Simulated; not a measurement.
# ErNb2: what a guessed cell relaxes into

Where does this trial cell of ErNb2 go when cell and atoms are let free?

Program: an electronic-structure code. Level of theory: DFT PBE, scalar-relativistic, plane waves, PAW; 4f electrons in the core of a trivalent norm-conserving potential. These are calculated values, not measurements.

### 1 Starting point

Symmetry: P-3m1, No. 164, trigonal system. The conventional cell has a = 3.125 Å, b = 3.125 Å, c = 5.713 Å, α = 90.00°, β = 90.00°, γ = 120.00°. Er (site symmetry -3m) is surrounded by 6 Nb at 2.30 Å. Around Nb (site symmetry 3m) lie 3 Er at 2.30 Å.

Coordinates:

```cif
data_structure
_symmetry_space_group_name_H-M 'P 1'
_symmetry_Int_Tables_number 1
_cell_length_a 3.1247
_cell_length_b 3.1247
_cell_length_c 5.7130
_cell_angle_alpha 90.000
_cell_angle_beta 90.000
_cell_angle_gamma 120.000
_cell_volume 48.31
loop_
_atom_site_label
_atom_site_type_symbol
_atom_site_fract_x
_atom_site_fract_y
_atom_site_fract_z
_atom_site_occupancy
Er1 Er 0.00000 0.00000 0.00000 1
Nb1 Nb 0.33333 0.66667 0.25000 1
Nb2 Nb 0.66667 0.33333 0.75000 1
```

A structure generator made this guess: species swapped into a database cell of VSe2 (P-3m1, No. 164), with Er on the V sites and Nb on the Se sites. The dimensions are guesses.

### 2 The guess as it stands, on a coarse mesh

input.yaml reads:

```yaml
crystal:
  lattice:
    - [3.12473661, 0.0, 0.0]
    - [-1.5623683, 2.70610128, 0.0]
    - [0.0, 0.0, 5.71300192]
  atoms:
    - { symbol: Er, position: [0.0, 0.0, 0.0] }
    - { symbol: Nb, position: [0.33333333, 0.66666667, 0.25] }
    - { symbol: Nb, position: [0.66666667, 0.33333333, 0.75] }
basis:
  ecutwfc: 770
kpoints:
  mp_grid: { grid: [6, 6, 4] }
hamiltonian:
  xc: pbe
  pseudopotentials:
    kind: paw
    paw: { Er: "pseudopotentials/pbe/nc/lanthanide_3plus/Er.nc.paw" }
scf:
  occupations: { method: gaussian, width: 0.1 }
  lower_state_search: "off"
output:
  forces: true
  stress: true
  eigenvalues: true
```

Run with:

```bash
$ dft run input.yaml --threads 1 --pin off --max-ram 2560MiB --backend cpu --events-out ev --progress --plain --runs-dir out
```

What it wrote, shortened:

```text
[...]
SCF converged after 8 iterations
Free energy (F): -10322.432222 eV
[...]
E sigma→0 (E₀):  -10322.424866 eV
Entropy (-TS):   -0.014712 eV (-4.904 meV/atom)
Fermi energy:    20.018959 eV
[...]
--- Forces (eV/Å), atoms counted from 1 ---
  atom   1  Er     0.00000000    -0.00000000     0.00000000
  atom   2  Nb     0.00000000    -0.00000000    11.29000432
  atom   3  Nb    -0.00000000     0.00000000   -11.29000432
[...]
--- Stress (GPa, compression-positive) ---
       68.551091      -0.000000       0.000000
       -0.000000      68.551091      -0.000000
        0.000000      -0.000000      87.082101
  P = ⅓ Tr σ = 74.7281 GPa (747.281 kbar)
--- Band table (eV; the first three rows and the last of 24) ---
  k-point 0: bands = ["-34.8502", "-34.5867", "-29.3403", "-11.0302", "-10.8589", "-10.6752", "-10.6752", "-10.6087", "-10.6087", "-3.6087", "-3.3452", "-3.3452", "14.7264", "15.3655", "17.3216", "17.4021", "17.4021", "17.5280", "17.5280", "20.3140", "20.3140", "20.5058", "23.2704"]
[...]
```

Run time: 7 s. Hardware: 1 thread of Intel Xeon at 2.50GHz (Skylake/Cascade Lake), shared host; peak memory 0.37 GiB.

Read-out: pressure 74.7 GPa, largest force 11.29 eV/Å, gap on this mesh none (metal). A cheap, loose relaxation comes first.

### 3 A loose first relaxation

input.yaml, as its differences from that of step 2:

```diff
@@ -25 +25,6 @@
   eigenvalues: true
+relax:
+  adjacent_minimum: "off"
+  f_tol: 0.04
+  max_steps: 70
+  cell: { stress_tol: 0.4 }
```

Run with:

```bash
$ dft run input.yaml --threads 1 --pin off --max-ram 2560MiB --backend cpu --events-out ev --progress --plain --runs-dir out
```

What it wrote:

```text
Warning: RAYON_NUM_THREADS=1 ignored (pool sized by the plan → 1); use --threads N
Er: read from a norm-conserving record beside PAW files; such a site has no one-centre terms, and under a hybrid no exact exchange with its core (scaled_semilocal), whatever hamiltonian.pseudopotentials.frozen_core_exchange says
Engine: dft, x86_64-unknown-linux-gnu
Pseudopotentials: kind: paw
Pseudopotential: Er, nc, valence charge 11, recommended cutoff 761.918815 eV (normal), <dir>
Pseudopotential: Nb, paw, valence charge 13, recommended cutoff 420 eV (normal), Nb.paw
Functional definition: PBE
  parameter kappa = 0.804
  parameter beta = 0.06672455060314922
  exchange = pbe_x(kappa = kappa, mu = beta*pi^2/3)
  correlation = pbe_c(beta = beta)
Crystal: 3 atoms, lattice volume = 48.308 Å³
Basis set: ecut = 770 eV, 2335 PW (Γ), exchange–correlation on 60×60×108 points (8 copies of the dense FFT grid, shifted against one another)
Bands: 23, of which v1, the nominal top of the filled ones, is band 19 counted from 1 (18 counted from 0)
Symmetry: 12 space group operations
Space group: P-3m1 (ITA 164), of the structure as read, at distance tolerance 3.6e-5 Å
k-points: 24 of 144
Non-local potential: Er, projectors of the file, l = 0: 2, l = 1: 2, l = 2: 2, l = 3: 1
Non-local potential: Nb, projectors of the file, l = 0: 3, l = 1: 2, l = 2: 2, l = 3: 1
PAW form: soft (Blöchl's): semilocal exchange-correlation on the pseudo side does not see the compensation charge
PAW one-centre angular grid: Nb, 590 points (default); XC on 64 Gauss nodes
Initial density: superposition of atomic densities (chi_scale 0.1, normalization cell, long waves kept (reshape's long-wave potential 0.00 eV rms))
Initial wavefunctions: pseudopotential atomic-orbital guess
Functional: x = pbe(κ = 0.804, μ = 0.2195149727645171), c = pbe(β = 0.06672455060314922)
SCF iter   1: F=—  HF=-10330.087455 eV  |F-HF|=—  |Δ(HF+E_count)|=         —  Δρ=1.59e-1  dr2=5.14e1  ethr=3.10e-3  ⟨swp⟩=6.1  Hψ=2648  notcnv=0
preconditioner: auto → Kerker (q_TF=auto, 2.610 Å⁻¹)  [metal: Δε(μ)=0.073 eV  Ē_g=4.795 eV  σ=0.100 eV  W_gap=0.39  n_scr=22 (ndim 8)  ℏωp=19.3 eV  f_vac=0.000  D(μ)=1.72/eV (n_scr^D=10)]
SCF iter   2: F=—  HF=-10323.683569 eV  |F-HF|=—  |Δ(HF+E_count)|=    6.40e0  Δρ=6.01e-2  dr2=8.73e0  ethr=3.10e-3  ⟨swp⟩=3.5  Hψ=1388  notcnv=0  defer=5
SCF iter   3: F=—  HF=-10322.471818 eV  |F-HF|=—  |Δ(HF+E_count)|=    1.21e0  Δρ=1.33e-2  dr2=2.07e-1  ethr=3.10e-3  ⟨swp⟩=3.5  Hψ=1143  notcnv=0  defer=7
SCF iter   4: F=—  HF=-10322.434145 eV  |F-HF|=—  |Δ(HF+E_count)|=   3.77e-2  Δρ=3.10e-3  dr2=9.64e-3  ethr=5.60e-4  ⟨swp⟩=2.1  Hψ=842  notcnv=0  defer=8
SCF iter   5: F=—  HF=-10322.432349 eV  |F-HF|=—  |Δ(HF+E_count)|=   1.80e-3  Δρ=1.11e-3  dr2=7.61e-4  ethr=2.60e-5  ⟨swp⟩=2.0  Hψ=735  notcnv=0  defer=8
SCF iter   6: F=—  HF=-10322.432220 eV  |F-HF|=—  |Δ(HF+E_count)|=   1.29e-4  Δρ=1.97e-4  dr2=1.97e-5  ethr=2.06e-6  ⟨swp⟩=2.0  Hψ=687  notcnv=0  defer=8
SCF iter   7: F=—  HF=-10322.432222 eV  |F-HF|=—  |Δ(HF+E_count)|=   2.29e-6  Δρ=5.25e-5  dr2=1.45e-6  ethr=5.32e-8  ⟨swp⟩=2.1  Hψ=804  notcnv=0  defer=8
SCF iter   8: F=-10322.432222 eV  HF=-10322.432222 eV  |F-HF|=1.21e-8  |Δ(HF+E_count)|=   1.10e-8  Δρ=1.18e-5  dr2=5.56e-8  ethr=2.70e-10  ⟨swp⟩=6.5  Hψ=3102  notcnv=0
SCF 1 converged in 8 iterations: F = -10322.432222 eV  dr2 = 5.56e-8
relax step   1: F+E_penalty+E_count = -10322.43222209 eV  Δ(F+E_penalty+E_count) = +0.000e0 eV  max|allowed force component| = 1.129e1 eV/Å  Δτ_max = 0.0000 Å  P = +74.728 GPa  Ω = 48.308 Å³  (8 SCF iters, dr2 threshold 1.00e-7 eV, accepted)
Crystal: 3 atoms, lattice volume = 52.121 Å³
Basis set: ecut = 770 eV, 2589 PW (Γ), exchange–correlation on 60×60×108 points (8 copies of the dense FFT grid, shifted against one another)
Initial density: handed on by an earlier stage of this run
Initial wavefunctions: those handed on with the density
SCF iter   1: F=—  HF=-10327.715417 eV  |F-HF|=—  |Δ(HF+E_count)|=         —  Δρ=3.43e-2  dr2=3.37e0  ethr=3.10e-3  ⟨swp⟩=7.3  Hψ=2957  notcnv=0
preconditioner: auto → Kerker (q_TF=auto, 2.577 Å⁻¹)  [metal: Δε(μ)=0.071 eV  Ē_g=3.547 eV  σ=0.100 eV  W_gap=0.38  n_scr=22 (ndim 8)  ℏωp=18.5 eV  f_vac=0.000  D(μ)=2.35/eV (n_scr^D=22)]
SCF iter   2: F=—  HF=-10327.371345 eV  |F-HF|=—  |Δ(HF+E_count)|=   3.44e-1  Δρ=1.71e-2  dr2=7.99e-1  ethr=3.10e-3  ⟨swp⟩=2.4  Hψ=854  notcnv=0  defer=7
SCF iter   3: F=—  HF=-10327.273360 eV  |F-HF|=—  |Δ(HF+E_count)|=   9.80e-2  Δρ=3.75e-3  dr2=6.67e-3  ethr=2.16e-3  ⟨swp⟩=2.4  Hψ=806  notcnv=0  defer=10
SCF iter   4: F=—  HF=-10327.272277 eV  |F-HF|=—  |Δ(HF+E_count)|=   1.08e-3  Δρ=1.01e-3  dr2=2.31e-3  ethr=1.80e-5  ⟨swp⟩=2.8  Hψ=1018  notcnv=0  defer=9
SCF iter   5: F=—  HF=-10327.272041 eV  |F-HF|=—  |Δ(HF+E_count)|=   2.36e-4  Δρ=3.40e-4  dr2=1.66e-4  ethr=6.25e-6  ⟨swp⟩=2.0  Hψ=698  notcnv=0  defer=9
SCF iter   6: F=—  HF=-10327.272020 eV  |F-HF|=—  |Δ(HF+E_count)|=   2.13e-5  Δρ=4.94e-5  dr2=2.38e-6  ethr=4.50e-7  ⟨swp⟩=2.0  Hψ=699  notcnv=0  defer=9
SCF iter   7: F=—  HF=-10327.272020 eV  |F-HF|=—  |Δ(HF+E_count)|=   2.38e-7  Δρ=1.84e-5  dr2=5.25e-7  ethr=8.11e-10  ⟨swp⟩=7.3  Hψ=2541  notcnv=0
SCF iter   8: F=-10327.272020 eV  HF=-10327.272020 eV  |F-HF|=1.48e-9  |Δ(HF+E_count)|=   6.61e-8  Δρ=2.43e-6  dr2=3.80e-9  ethr=8.11e-10  ⟨swp⟩=4.1  Hψ=1947  notcnv=0
SCF 2 converged in 8 iterations: F = -10327.272020 eV  dr2 = 3.80e-9
relax step   2: F+E_penalty+E_count = -10327.27201974 eV  Δ(F+E_penalty+E_count) = -4.840e0 eV  max|allowed force component| = 6.949e0 eV/Å  Δτ_max = 0.1949 Å  P = +32.959 GPa  Ω = 52.121 Å³  energy of the carried Pulay correction = -2.196e-4 eV  (8 SCF iters, dr2 threshold 3.00e-7 eV, accepted)
Crystal: 3 atoms, lattice volume = 53.192 Å³
Basis set: ecut = 770 eV, 2625 PW (Γ), exchange–correlation on 60×60×108 points (8 copies of the dense FFT grid, shifted against one another)
SCF iter   1: F=—  HF=-10330.220920 eV  |F-HF|=—  |Δ(HF+E_count)|=         —  Δρ=3.56e-2  dr2=3.44e0  ethr=3.10e-3  ⟨swp⟩=7.3  Hψ=2778  notcnv=0
preconditioner: auto → Kerker (q_TF=auto, 2.568 Å⁻¹)  [metal: Δε(μ)=0.075 eV  Ē_g=3.650 eV  σ=0.100 eV  W_gap=0.36  n_scr=22 (ndim 8)  ℏωp=18.4 eV  f_vac=0.000  D(μ)=1.75/eV (n_scr^D=10)]
SCF iter   2: F=—  HF=-10329.888791 eV  |F-HF|=—  |Δ(HF+E_count)|=   3.32e-1  Δρ=1.69e-2  dr2=6.75e-1  ethr=3.10e-3  ⟨swp⟩=2.5  Hψ=838  notcnv=0  defer=5
SCF iter   3: F=—  HF=-10329.811228 eV  |F-HF|=—  |Δ(HF+E_count)|=   7.76e-2  Δρ=3.93e-3  dr2=6.75e-3  ethr=1.83e-3  ⟨swp⟩=2.5  Hψ=789  notcnv=0  defer=7
SCF iter   4: F=—  HF=-10329.810043 eV  |F-HF|=—  |Δ(HF+E_count)|=   1.18e-3  Δρ=8.25e-4  dr2=1.18e-3  ethr=1.82e-5  ⟨swp⟩=2.8  Hψ=972  notcnv=0  defer=8
SCF iter   5: F=—  HF=-10329.809937 eV  |F-HF|=—  |Δ(HF+E_count)|=   1.06e-4  Δρ=2.15e-4  dr2=6.24e-5  ethr=3.18e-6  ⟨swp⟩=2.0  Hψ=691  notcnv=0  defer=8
SCF iter   6: F=—  HF=-10329.809934 eV  |F-HF|=—  |Δ(HF+E_count)|=   3.86e-6  Δρ=4.21e-5  dr2=1.26e-6  ethr=1.69e-7  ⟨swp⟩=2.0  Hψ=686  notcnv=0  defer=7
SCF iter   7: F=-10329.809933 eV  HF=-10329.809933 eV  |F-HF|=8.29e-8  |Δ(HF+E_count)|=   1.50e-7  Δρ=7.48e-6  dr2=1.01e-7  ethr=8.11e-10  ⟨swp⟩=7.5  Hψ=2541  notcnv=0
SCF 3 converged in 7 iterations: F = -10329.809933 eV  dr2 = 1.01e-7
relax step   3: F+E_penalty+E_count = -10329.80993337 eV  Δ(F+E_penalty+E_count) = -2.538e0 eV  max|allowed force component| = 4.174e0 eV/Å  Δτ_max = 0.1947 Å  P = +21.401 GPa  Ω = 53.192 Å³  energy of the carried Pulay correction = -2.784e-4 eV  (7 SCF iters, dr2 threshold 3.00e-7 eV, accepted)
[... from here on, the SCF cycles and remarks between the steps are left out ...]
relax step   4: F+E_penalty+E_count = -10331.26174082 eV  Δ(F+E_penalty+E_count) = -1.452e0 eV  max|allowed force component| = 8.621e-1 eV/Å  Δτ_max = 0.1950 Å  P = +17.084 GPa  Ω = 55.938 Å³  energy of the carried Pulay correction = -4.235e-4 eV  (8 SCF iters, dr2 threshold 3.00e-7 eV, accepted)
relax step   5: F+E_penalty+E_count = -10331.75141982 eV  Δ(F+E_penalty+E_count) = -4.897e-1 eV  max|allowed force component| = 4.851e-1 eV/Å  Δτ_max = 0.0447 Å  P = +4.692 GPa  Ω = 62.082 Å³  energy of the carried Pulay correction = -7.224e-4 eV  (7 SCF iters, dr2 threshold 3.00e-7 eV, accepted)
relax step   6: F+E_penalty+E_count = -10331.86739024 eV  Δ(F+E_penalty+E_count) = -1.160e-1 eV  max|allowed force component| = 2.758e-1 eV/Å  Δτ_max = 0.0456 Å  P = +1.249 GPa  Ω = 64.996 Å³  energy of the carried Pulay correction = -8.531e-4 eV  (7 SCF iters, dr2 threshold 3.00e-7 eV, accepted)
relax step   7: F+E_penalty+E_count = -10331.87800324 eV  Δ(F+E_penalty+E_count) = -1.061e-2 eV  max|allowed force component| = 2.359e-1 eV/Å  Δτ_max = 0.0183 Å  P = -0.550 GPa  Ω = 65.652 Å³  energy of the carried Pulay correction = -8.816e-4 eV  (6 SCF iters, dr2 threshold 3.00e-7 eV, accepted)
relax step   8: F+E_penalty+E_count = -10331.88125640 eV  Δ(F+E_penalty+E_count) = -3.253e-3 eV  max|allowed force component| = 5.446e-2 eV/Å  Δτ_max = 0.0106 Å  P = +0.194 GPa  Ω = 65.483 Å³  energy of the carried Pulay correction = -8.743e-4 eV  (6 SCF iters, dr2 threshold 3.00e-7 eV, accepted)
relax step   9: F+E_penalty+E_count = -10331.88145218 eV  Δ(F+E_penalty+E_count) = -1.958e-4 eV  max|allowed force component| = 2.549e-3 eV/Å  Δτ_max = 0.0019 Å  P = +0.001 GPa  Ω = 65.556 Å³  energy of the carried Pulay correction = -8.774e-4 eV  (6 SCF iters, dr2 threshold 1.85e-7 eV, accepted)
relax step  10: F+E_penalty+E_count = -10331.90341891 eV  Δ(F+E_penalty+E_count) = -2.197e-2 eV  max|allowed force component| = 2.462e-3 eV/Å  Δτ_max = 0.0000 Å  P = +0.446 GPa  Ω = 65.556 Å³  stress off target by 9.23e-1 GPa  SCF on the basis re-selected at this cell (its energy is not comparable with the rows above)  (6 SCF iters)
relax step  11: F+E_penalty+E_count = -10331.90409124 eV  Δ(F+E_penalty+E_count) = -6.723e-4 eV  max|allowed force component| = 3.951e-2 eV/Å  Δτ_max = 0.0054 Å  P = -0.378 GPa  Ω = 66.276 Å³  energy of the carried Pulay correction = -1.730e-5 eV  (6 SCF iters, dr2 threshold 3.00e-7 eV, accepted)
iter 1 solved again at ethr=2.95e-7 eV; its pass at ethr=3.10e-3 eV (dr2=1.09e-4 eV) is discarded
SCF iter   1: F=—  HF=-10331.904108 eV  |F-HF|=—  |Δ(HF+E_count)|=         —  Δρ=8.44e-6  dr2=5.07e-9  ethr=2.95e-7  ⟨swp⟩=2.8  Hψ=3648  notcnv=0
eigensolver tolerance schedule: the retry pair's looser diagonalisation over-reported the residual by 21532.27 of it (diagonalisation noise at an unbounded share of the residual, at the tolerance the schedule requests for it); recorded, not acted on — ethr = c·dr2/N_el stays at c = 1.0e-1
preconditioner: auto → Kerker (q_TF=auto, 2.476 Å⁻¹)  [metal: Δε(μ)=0.067 eV  Ē_g=3.148 eV  σ=0.100 eV  W_gap=0.35  n_scr=22 (ndim 8)  ℏωp=16.4 eV  f_vac=0.000  D(μ)=3.19/eV (n_scr^D=36)]
SCF iter   2: F=—  HF=-10331.904110 eV  |F-HF|=—  |Δ(HF+E_count)|=   1.58e-6  Δρ=4.30e-6  dr2=9.27e-10  ethr=1.37e-11  ⟨swp⟩=3.1  Hψ=1461  notcnv=0
iter 3 did not close the SCF: its close was put off for the readings that it lacked (scf_convergence_deferred on its scf_iter line)
SCF iter   3: F=-10331.904110 eV  HF=-10331.904110 eV  |F-HF|=2.26e-9  |Δ(HF+E_count)|=   1.76e-8  Δρ=1.54e-6  dr2=1.70e-10  ethr=2.51e-12  ⟨swp⟩=2.2  Hψ=721  notcnv=0
iter 4 did not close the SCF: its close was put off for the readings that it lacked (scf_convergence_deferred on its scf_iter line)
SCF iter   4: F=-10331.904110 eV  HF=-10331.904110 eV  |F-HF|=1.82e-12  |Δ(HF+E_count)|=   2.28e-9  Δρ=1.18e-7  dr2=1.23e-11  ethr=1.00e-12  ⟨swp⟩=2.4  Hψ=759  notcnv=0
iter 5 did not close the SCF: its close was put off for the readings that it lacked (scf_convergence_deferred on its scf_iter line)
SCF iter   5: F=-10331.904110 eV  HF=-10331.904110 eV  |F-HF|=0.00e0  |Δ(HF+E_count)|=  5.46e-12  Δρ=3.12e-8  dr2=1.73e-12  ethr=1.00e-12  ⟨swp⟩=1.0  Hψ=552  notcnv=0
iter 6 did not close the SCF: its close was put off for the readings that it lacked (scf_convergence_deferred on its scf_iter line)
SCF iter   6: F=-10331.904110 eV  HF=-10331.904110 eV  |F-HF|=3.64e-12  |Δ(HF+E_count)|=    0.00e0  Δρ=8.42e-9  dr2=1.39e-13  ethr=1.00e-12  ⟨swp⟩=1.0  Hψ=552  notcnv=0
SCF iter   7: F=-10331.904110 eV  HF=-10331.904110 eV  |F-HF|=0.00e0  |Δ(HF+E_count)|=  3.64e-12  Δρ=2.83e-9  dr2=1.60e-14  ethr=1.00e-12  ⟨swp⟩=1.1  Hψ=1202  notcnv=0
SCF 12 converged in 7 iterations: F = -10331.904110 eV  dr2 = 1.60e-14
relax step  12: F+E_penalty+E_count = -10331.90410992 eV  Δ(F+E_penalty+E_count) = -1.868e-5 eV  max|allowed force component| = 3.951e-2 eV/Å  Δτ_max = 0.0000 Å  P = -0.377 GPa  Ω = 66.276 Å³  stress off target by 3.88e-1 GPa  SCF on the basis re-selected at this cell (its energy is not comparable with the rows above)  (7 SCF iters)
basis re-selected at this cell: Δ(F+E_penalty+E_count) = -1.868e-5 eV, ΔP = +0.000 GPa vs the last step (what re-selecting the basis moved, of the pressure what is left beyond the Pulay correction that the steps carried, after the strain that the cell walked since its last selection, with what the two solves' SCF thresholds leave and, on support functions, any second-order correction that the steps lacked; it is no measure of the basis error at this ecutwfc). This SCF's stress stands 3.88e-1 GPa from its target on what of the cell is left free (relax.cell.stress_tol is 4.00e-1 GPa) and its largest allowed force component is 3.95e-2 eV/Å (relax.f_tol is 4.00e-2 eV/Å): within both
SCF converged after 7 iterations
Free energy (F): -10331.904110 eV
Harris-Foulkes:  -10331.904110 eV  (|F-HF|=0.00e0)
Internal energy: -10331.888141 eV  (E = F + TS)
E sigma→0 (E₀):  -10331.896125 eV
Entropy (-TS):   -0.015969 eV (-5.323 meV/atom)
Fermi energy:    14.338052 eV
--- Per-component energies (eV) ---
  E_band       = -318.360174
  E_kinetic    = 1094.490037
  E_local      = -2344.946392  (includes V_loc(G=0)·N_el)
  E_nonlocal   = 236.671207
  E_hartree    = 772.202786
  E_xc         = -664.126143
  E_vxc        = -632.837820  (∫ρ·V_xc dr)
  E_paw        = -6147.499596  (= ΣΔE_a)
  E_vpaw       = -216.142783  (= ΣTr[D̂ρ^β])
  E_aug_tail   = 0.000002  (compensation charges beyond the density's cutoff)
  E_ewald      = -3278.680042
  E_smearing   = -0.015969  (= −TS)
  E_closure    = 0.000000  (closes the sum)
  Σ components = -10331.904110   (vs F -10331.904110, Δ=0.00e0)
--- Forces (eV/Å), atoms counted from 1 ---
  atom   1  Er     0.00000000    -0.00000000     0.00000000
  atom   2  Nb     0.00000000    -0.00000000    -0.03950952
  atom   3  Nb    -0.00000000     0.00000000     0.03950952
  max |Σ_I F_I| component: 1.85e-17 eV/Å
--- Stress (GPa, compression-positive) ---
       -0.387909      -0.000000       0.000000
       -0.000000      -0.387909       0.000000
        0.000000       0.000000      -0.356069
  P = ⅓ Tr σ = -0.3773 GPa (-3.773 kbar)
--- Band table (eV; the first three rows and the last of 24) ---
  k-point 0: bands = ["-40.1090", "-39.7657", "-35.9520", "-16.5733", "-16.0834", "-16.0834", "-15.6675", "-15.6675", "-15.5634", "-9.8538", "-9.4821", "-9.4821", "8.6413", "11.1191", "11.3931", "13.6475", "13.6475", "13.9326", "13.9326", "14.3276", "16.2380", "16.2380", "16.4521"]
  k-point 1: bands = ["-40.1089", "-39.7659", "-35.9520", "-16.5780", "-16.0835", "-16.0835", "-15.6675", "-15.6675", "-15.5568", "-9.8573", "-9.4822", "-9.4822", "8.9292", "10.7159", "11.2185", "13.7197", "13.7197", "13.8938", "13.8938", "14.6487", "16.1926", "16.4028", "16.4028"]
  k-point 2: bands = ["-40.1088", "-39.7660", "-35.9520", "-16.5826", "-16.0835", "-16.0835", "-15.6674", "-15.6674", "-15.5504", "-9.8608", "-9.4822", "-9.4822", "9.6399", "9.8043", "11.1680", "13.7999", "13.7999", "13.8570", "13.8570", "15.3109", "15.5103", "16.5762", "16.5762"]
  k-point 23: bands = ["-39.8967", "-39.8967", "-35.8819", "-16.5547", "-16.5547", "-16.4793", "-15.7584", "-15.5773", "-15.5773", "-10.0411", "-10.0411", "-9.7264", "12.2726", "12.7275", "12.7275", "13.3977", "13.3977", "13.4577", "13.4823", "14.9267", "14.9267", "17.0486", "17.0486"]
--- Relaxed structure (10 steps of the walk, 10 accepted, 2 SCFs on fresh bases) ---
  F+E_penalty+E_count = -10331.90410992 eV   max|allowed force component| = 3.951e-2 eV/Å   (the final SCF, on the basis selected at the relaxed cell)
  cell:  # Å, volume = 66.2761 Å³
    - [3.3111905635949856, -3.059004614312174e-9, 5.63724401490811e-17]
    - [-1.655595279148317, 2.8675751463740733, -8.45586602687234e-17]
    - [1.0306656173646999e-16, -1.190110146433897e-16, 6.980039289358149]
  atoms:
    - { symbol: Er, position: [5.995457060701309e-34, 1.3018163361569125e-33, -1.6067872061402356e-18] }
    - { symbol: Nb, position: [0.3333333333333332, 0.6666666666666664, 0.3674077683349932] }
    - { symbol: Nb, position: [0.6666666666666665, 0.33333333333333315, 0.6325922316650067] }
```

Run time: 1.8 min. Hardware: 1 thread of Intel Xeon at 2.50GHz (Skylake/Cascade Lake), shared host; peak memory 0.42 GiB.

Relaxation path:

```
step  energy from step 1 (eV/cell)  largest force component (eV/Å)  pressure (GPa)  volume (Å³)
   1                        0.0000                         11.2900           74.73        48.31
   2                       -4.8398                          6.9488           32.96        52.12
   3                       -7.3777                          4.1738           21.40        53.19
   4                       -8.8295                          0.8621           17.08        55.94
   5                       -9.3192                          0.4851            4.69        62.08
   6                       -9.4352                          0.2758            1.25        65.00
   7                       -9.4458                          0.2359           -0.55        65.65
   8                       -9.4490                          0.0545            0.19        65.48
   9                       -9.4492                          0.0025            0.00        65.56
  10                       -9.4712                          0.0025            0.45        65.56
  11                       -9.4719                          0.0395           -0.38        66.28
  12                       -9.4719                          0.0395           -0.38        66.28
```

Step 1 is the start. Steps 10, 12 each repeat the geometry before them on a plane-wave basis chosen anew, so the energy can jump there without any move.

|  | before | after | change |
| --- | --- | --- | --- |
| a (Å) | 3.125 | 3.311 | +6.0 % |
| b (Å) | 3.125 | 3.311 | +6.0 % |
| c (Å) | 5.713 | 6.980 | +22.2 % |
| volume (Å³/atom) | 16.10 | 22.09 | +37.2 % |
| shortest distance (Å) | 2.301 | 2.661 | +15.6 % |
| space group (0.01 Å) | P-3m1 | P-3m1 | same |

The run keeps the 12 symmetry operations of the start, so it could not have lowered the symmetry.

(Continued in part 2 of 2.)
